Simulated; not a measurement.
# AlClH5NSi: vertical energies of changing the electron count

What does it cost to change the electron count of AlClH5NSi? A script is to give vertical energies of changing the electron count; the system is AlClH5NSi. SMILES: N[SiH]([AlH2])Cl.

Program: an electronic-structure code, driven from Python. Level of theory: PBE/def2-SVPD. These are calculated values, not measurements.

## 1. Starting point

Bond lengths: N1–Si2 1.744 Å, Si2–Al3 2.343 Å, Si2–Cl4 2.028 Å, N1–H5 1.075 Å, N1–H6 1.089 Å, Si2–H7 1.491 Å, Al3–H8 1.593 Å, Al3–H9 1.652 Å. Angles: N1–Si2–Al3 108.7°, N1–Si2–Cl4 111.8°, N1–Si2–H7 108.1°, Al3–Si2–Cl4 109.5°, Al3–Si2–H7 109.5°, Cl4–Si2–H7 109.2°, Si2–N1–H5 107.4°, Si2–N1–H6 108.8°, H5–N1–H6 100.6°, Si2–Al3–H8 120.3°, Si2–Al3–H9 120.7°, H8–Al3–H9 118.7°.

Input file alclh5nsi.xyz:

```xyz
9

N    -0.03580    1.59480   -0.48220
Si    0.11330   -0.12950   -0.69470
Al    0.37010   -1.12790    1.40950
Cl   -1.50840   -0.91640   -1.62300
H    -0.96310    1.77690    0.03060
H    -0.24900    2.04970   -1.44840
H     1.32670   -0.39190   -1.52130
H     0.64160   -2.69260    1.53000
H     0.39320   -0.20940    2.78240
```

## 2. The script

Contents of alclh5nsi.py:

```python
'''Vertical ionisation energy and electron affinity of AlClH5NSi.'''

import dft as az

BASIS = 'def2-SVPD'
FUNCTIONAL = 'pbe'


def single_point(molecule, charge=0, unpaired=0):
    calc = (
        molecule.calculation()
        .basis(gaussian=BASIS)
        .functional(FUNCTIONAL)
    )
    if charge:
        calc = calc.charge(charge)
    if unpaired:
        calc = calc.spin('collinear', total=unpaired)
    return calc.run().report['free_energy_ev']

molecule = az.Crystal.molecule_from_extxyz('alclh5nsi.xyz')

# total-energy differences at one geometry
parent = single_point(molecule, 0, 0)
cation = single_point(molecule, 1, 1)
print(f'E(N)   = {parent:.5f} eV')
print(f'E(N-1) = {cation:.5f} eV  (1 unpaired)')
print(f'vertical ionisation energy {cation - parent:.3f} eV')
anion = single_point(molecule, -1, 1)
print(f'E(N+1) = {anion:.5f} eV  (1 unpaired)')
print(f'vertical electron affinity {parent - anion:.3f} eV' + ('' if anion < parent else ' (unbound in this basis)'))
print(f'fundamental gap IP - EA = {cation + anion - 2 * parent:.3f} eV')
```

## 3. The calls as engine input

The engine receives this input (first run):

```yaml
crystal:
  periodic: [false, false, false]
  atoms:
    - { symbol: "N", position_ang: [-0.0358, 1.5948, -0.4822] }
    - { symbol: Si, position_ang: [0.1133, -0.1295, -0.6947] }
    - { symbol: Al, position_ang: [0.3701, -1.1279, 1.4095] }
    - { symbol: Cl, position_ang: [-1.5084, -0.9164, -1.623] }
    - { symbol: H, position_ang: [-0.9631, 1.7769, 0.0306] }
    - { symbol: H, position_ang: [-0.249, 2.0497, -1.4484] }
    - { symbol: H, position_ang: [1.3267, -0.3919, -1.5213] }
    - { symbol: H, position_ang: [0.6416, -2.6926, 1.53] }
    - { symbol: H, position_ang: [0.3932, -0.2094, 2.7824] }
basis:
  gaussian:
    orbitals: def2-SVPD
hamiltonian:
  xc: pbe
```

## 4. Running it

Command:

```console
$ python alclh5nsi.py
```

Standard output:

```text
E(N)   = -28545.56695 eV
E(N-1) = -28536.45241 eV  (1 unpaired)
vertical ionisation energy 9.115 eV
E(N+1) = -28546.29967 eV  (1 unpaired)
vertical electron affinity 0.733 eV
fundamental gap IP - EA = 8.382 eV
```

It took 50 s on 1 thread of Arm Neoverse V1, shared host; peak memory 0.41 GiB.

## 5. Inputs of later runs

The engine's inputs for the other runs:

Run 2, against run 1:

```diff
@@ -17,0 +18,4 @@
+magnetization:
+  spin_polarized: true
+  initial_magnetization: 1.0
+total_charge: 1.0
```

Run 3, against run 1:

```diff
@@ -17,0 +18,4 @@
+magnetization:
+  spin_polarized: true
+  initial_magnetization: 1.0
+total_charge: -1.0
```

## 6. The runs side by side

One row for each of the 3 runs:

| run | system | unpaired or total moment | energy (eV) | <S²> | SCF cycles | CPU time (s) |
| --- | --- | --- | --- | --- | --- | --- |
| 1 | AlClH5NSi | not set | -28545.5670 | 0.00 | 18 | 4.3 |
| 2 | AlClH5NSi, charge +1 | 1 | -28536.4524 | 0.75 | 73 | 36 |
| 3 | AlClH5NSi, charge -1 | 1 | -28546.2997 | 0.75 | 24 | 9.1 |

Totals carry meaning only in balanced differences at one level of theory.

## 7. Outcome

| quantity | value |
| --- | --- |
| vertical ionisation energy | 9.115 eV |
| vertical electron affinity | 0.733 eV |
| runs compared | 3 |

**Reading.** The ionisation energy is a difference of two total energies at the neutral geometry. The anion lies below the neutral molecule at this geometry. At this unrelaxed geometry removing an electron costs 9.11 eV and adding one releases 0.73 eV. The geometry is a force-field or estimated start, not a minimum of this method, and the basis set is short of its limit. All parts are taken at fixed geometry, without zero-point energy. At an unrelaxed start these energies can be a whole eV from those at the minimum, and a small affinity can change sign.
